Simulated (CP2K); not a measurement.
# CH4GaS (SMILES [CH3][Ga][SH]) at IPEA1-xTB

What is the vertical ionisation energy of CH4GaS at IPEA1-xTB? 

The calculation is run with CP2K 2026.2.

## Step 1: The molecule

CH4GaS has 7 atoms, charge 0, and is taken as a doublet. SMILES: `[CH3][Ga][SH]`. Geometry: relaxed at PBE0-D4/def2-TZVP. This is one conformer, not always the lowest.

Bond lengths: C1–Ga2 1.996 Å, Ga2–S3 2.239 Å, C1–H4 1.093 Å, C1–H5 1.093 Å, C1–H6 1.089 Å, S3–H7 1.346 Å. Angles: C1–Ga2–S3 117.6°, Ga2–C1–H4 108.2°, Ga2–C1–H5 108.2°, Ga2–C1–H6 112.0°, Ga2–S3–H7 93.8°, H4–C1–H5 109.0°, H4–C1–H6 109.6°, H5–C1–H6 109.6°.

## Step 2: Energy and gradient at IPEA1-xTB

Contents of job.inp:

```
&GLOBAL
   PROJECT_NAME job
   RUN_TYPE ENERGY_FORCE
   PRINT_LEVEL MEDIUM
&END GLOBAL

&FORCE_EVAL
   METHOD QS
   &DFT
      CHARGE 0
      MULTIPLICITY 2
      LSD T
      # Quickstep
      &QS
         METHOD XTB
         EPS_DEFAULT 1.0E-10
         &XTB
            GFN_TYPE TBLITE
            &TBLITE
               METHOD IPEA1
            &END TBLITE
            CHECK_ATOMIC_CHARGES F
         &END XTB
      &END QS
      &POISSON
         PERIODIC NONE
         POISSON_SOLVER ANALYTIC
      &END POISSON
      # SCF settings
      &SCF
         SCF_GUESS ATOMIC
         EPS_SCF 1.0E-06
         MAX_SCF 150
         ADDED_MOS 2
         &DIAGONALIZATION
            ALGORITHM STANDARD
         &END DIAGONALIZATION
         &MIXING
            METHOD DIRECT_P_MIXING
            ALPHA 0.4
         &END MIXING
         &SMEAR ON
            METHOD FERMI_DIRAC
            ELECTRONIC_TEMPERATURE [K] 300
         &END SMEAR
      &END SCF
      &PRINT
         &MOMENTS
            PERIODIC F
            REFERENCE COM
            MAX_MOMENT 1
         &END MOMENTS
         &MO ON
            ENERGIES T
            OCCUPATION_NUMBERS T
            NDIGITS 6
            &EACH
               QS_SCF 0
            &END EACH
            ADD_LAST NUMERIC
         &END MO
         &HIRSHFELD OFF
         &END HIRSHFELD
      &END PRINT
   &END DFT
   &SUBSYS
      &CELL
         ABC [angstrom] 15.3 14.9 14.3
         PERIODIC NONE
      &END CELL
      &COORD
         C      6.795750     8.175150     6.609650
         Ga     7.633350     7.501350     8.291450
         S      9.303750     6.022250     8.098150
         H      6.396350     7.319250     6.059650
         H      7.572750     8.654150     6.008550
         H      5.996250     8.887250     6.808550
         H      9.258350     6.012750     6.752950
      &END COORD
   &END SUBSYS
   &PRINT
      &FORCES ON
      &END FORCES
   &END PRINT
&END FORCE_EVAL
```

On the command line:

```
OMP_NUM_THREADS=1 cp2k.psmp -i job.inp > job.out 2>&1
```

The log of the run:

```text
CP2K| version string:                                       CP2K version 2026.2
[...]
 GLOBAL| Method name                                                        CP2K
[...]
 GLOBAL| Run type                                                   ENERGY_FORCE
[...]
                             - Atoms:                                          7
[...]
                             - Spherical basis functions:                     31
[...]
 Number of electrons:                                                          9
[...]
  *** SCF run converged in    13 steps ***
[...]
  Fermi energy:                                                -0.33452986675705
[...]
 TB_DIPOLE| Moment [Debye]         -0.73706233       0.62915098      -0.55833745
 TB_DIPOLE| Derivative [a.u.]       0.00000000       0.00000000       0.00000000
[...]
 ENERGY| Total FORCE_EVAL ( QS ) energy [hartree]             -9.814295531616267
 FORCES| Atomic forces [hartree/bohr]
 FORCES|   Atom     x               y               z               |f|
 FORCES|      1 -4.85916501E-03  3.68578527E-03 -1.45190951E-02   1.57480355E-02
 FORCES|      2 -2.14281670E-03  3.22619623E-03  3.52105369E-02   3.54229009E-02
 FORCES|      3  9.88790526E-03 -9.45425087E-03 -2.00661050E-02   2.42858415E-02
 FORCES|      4 -3.75654598E-03 -4.17055606E-03 -4.18770473E-03   7.00300268E-03
 FORCES|      5  3.51932004E-03  4.08343263E-03 -4.52022169E-03   7.03508633E-03
 FORCES|      6 -3.36377017E-03  2.81694717E-03 -4.06711120E-03   5.98260266E-03
 FORCES|      7  7.15072571E-04 -1.87554379E-04  1.21497008E-02   1.21721706E-02
 FORCES| Sum    -1.07769696E-16 -2.05185261E-17 -1.43982049E-16
 FORCES| Total atomic force                                       1.81014219E-16
[...]
```

It took 0.49 s on 1 thread of Arm Neoverse N1, shared host; peak memory 0.14 GiB.

## Step 3: The singlet cation at the same level

Contents of job.inp:

```
&FORCE_EVAL
  METHOD QUICKSTEP
  &DFT
    CHARGE 1
    MULTIPLICITY 1
    &QS
      METHOD XTB
      EPS_DEFAULT 1.0E-10
      &XTB
        GFN_TYPE TBLITE
        &TBLITE
          METHOD IPEA1
        &END TBLITE
        CHECK_ATOMIC_CHARGES F
      &END XTB
    &END QS
    &POISSON
      PERIODIC NONE
      POISSON_SOLVER ANALYTIC
    &END POISSON
    &SCF
      SCF_GUESS ATOMIC
      EPS_SCF 1.0E-06
      MAX_SCF 150
      ADDED_MOS 4
      &DIAGONALIZATION
        ALGORITHM STANDARD
      &END DIAGONALIZATION
      &MIXING
        METHOD DIRECT_P_MIXING
        ALPHA 0.4
      &END MIXING
      &SMEAR ON
        METHOD FERMI_DIRAC
        ELECTRONIC_TEMPERATURE [K] 300
      &END SMEAR
    &END SCF
    &PRINT
      &MOMENTS
        PERIODIC F
        REFERENCE COM
        MAX_MOMENT 1
      &END MOMENTS
      &MO ON
        ENERGIES T
        OCCUPATION_NUMBERS T
        NDIGITS 6
        &EACH
          QS_SCF 0
        &END EACH
        ADD_LAST NUMERIC
      &END MO
      &HIRSHFELD OFF
      &END HIRSHFELD
    &END PRINT
  &END DFT
  &SUBSYS
    &CELL
      ABC [angstrom] 15.3 14.9 14.3
      PERIODIC NONE
    &END CELL
    &COORD
      C      6.795750     8.175150     6.609650
      Ga     7.633350     7.501350     8.291450
      S      9.303750     6.022250     8.098150
      H      6.396350     7.319250     6.059650
      H      7.572750     8.654150     6.008550
      H      5.996250     8.887250     6.808550
      H      9.258350     6.012750     6.752950
    &END COORD
  &END SUBSYS
  &PRINT
    &FORCES ON
    &END FORCES
  &END PRINT
&END FORCE_EVAL
&GLOBAL
  PROJECT job
  RUN_TYPE ENERGY_FORCE
  PRINT_LEVEL MEDIUM
&END GLOBAL
```

On the command line:

```
OMP_NUM_THREADS=1 cp2k.psmp job.inp > job.out
```

The log of the run:

```text
CP2K| version string:                                       CP2K version 2026.2
[...]
 GLOBAL| Method name                                                        CP2K
[...]
 GLOBAL| Run type                                                   ENERGY_FORCE
[...]
                             - Atoms:                                          7
[...]
                             - Spherical basis functions:                     31
[...]
 Number of electrons:                                                         16
[...]
  *** SCF run converged in    16 steps ***
[...]
  Fermi energy:                                                -0.55470838476617
[...]
 TB_DIPOLE| Moment [Debye]         -1.67657528       1.35154601      -3.33295966
 TB_DIPOLE| Derivative [a.u.]       0.00000000       0.00000000       0.00000000
[...]
 ENERGY| Total FORCE_EVAL ( QS ) energy [hartree]             -9.384366940986869
 FORCES| Atomic forces [hartree/bohr]
 FORCES|   Atom     x               y               z               |f|
 FORCES|      1 -1.62278022E-02  1.43543120E-02  2.80316482E-03   2.18459509E-02
 FORCES|      2  1.98288375E-02 -1.82703325E-02 -2.12902857E-02   3.43549721E-02
 FORCES|      3 -5.34356527E-04  6.96274076E-04  5.84909480E-03   5.91457898E-03
 FORCES|      4 -7.29391715E-04 -7.34521774E-03  4.58782675E-03   8.69093724E-03
 FORCES|      5  7.38489185E-03  1.85468984E-03  4.22488807E-03   8.70782299E-03
 FORCES|      6 -4.33895183E-03  3.60669597E-03 -5.87752112E-03   8.14739304E-03
 FORCES|      7 -5.38322701E-03  5.10357834E-03  9.70283236E-03   1.22135417E-02
 FORCES| Sum    -2.51534904E-17 -2.09901541E-16  1.90819582E-17
 FORCES| Total atomic force                                       2.12262752E-16
[...]
```

Wall time 0.46 s (1 thread of Arm Neoverse N1, shared host); peak memory 0.14 GiB.

## Step 4: Results

At IPEA1-xTB:

| quantity | value |
| --- | --- |
| doublet CH4GaS: total energy | -9.81430 Eh |
| doublet CH4GaS: dipole moment (from atomic charges alone) | 1.12 D |
| doublet CH4GaS: HOMO energy (highest over α and β) | -9.26 eV |
| doublet CH4GaS: LUMO energy (lowest over α and β) | -8.95 eV |
| doublet CH4GaS: largest force on an atom | 1.822 eV/Å |
| singlet cation: total energy | -9.38437 Eh |
| singlet cation: HOMO energy | -16.42 eV |
| singlet cation: LUMO energy | -14.20 eV |
| singlet cation: HOMO–LUMO gap | 2.22 eV |
| singlet cation: largest force on an atom | 1.767 eV/Å |
| vertical ionisation energy (to the singlet cation) | 11.699 eV |

In words: The vertical ionisation energy comes to 11.70 eV (1129 kJ/mol). The largest force (doublet CH4GaS) is 1.82 eV/Å: the shape isn't a stationary point for this species at this level. Only the singlet of the ionised species was computed; a triplet could lie lower. No empirical shift is applied, and without it xTB methods put this difference several eV too high. The dipole (doublet CH4GaS) comes from point charges on the atoms alone, without atomic dipoles, so it is partial.
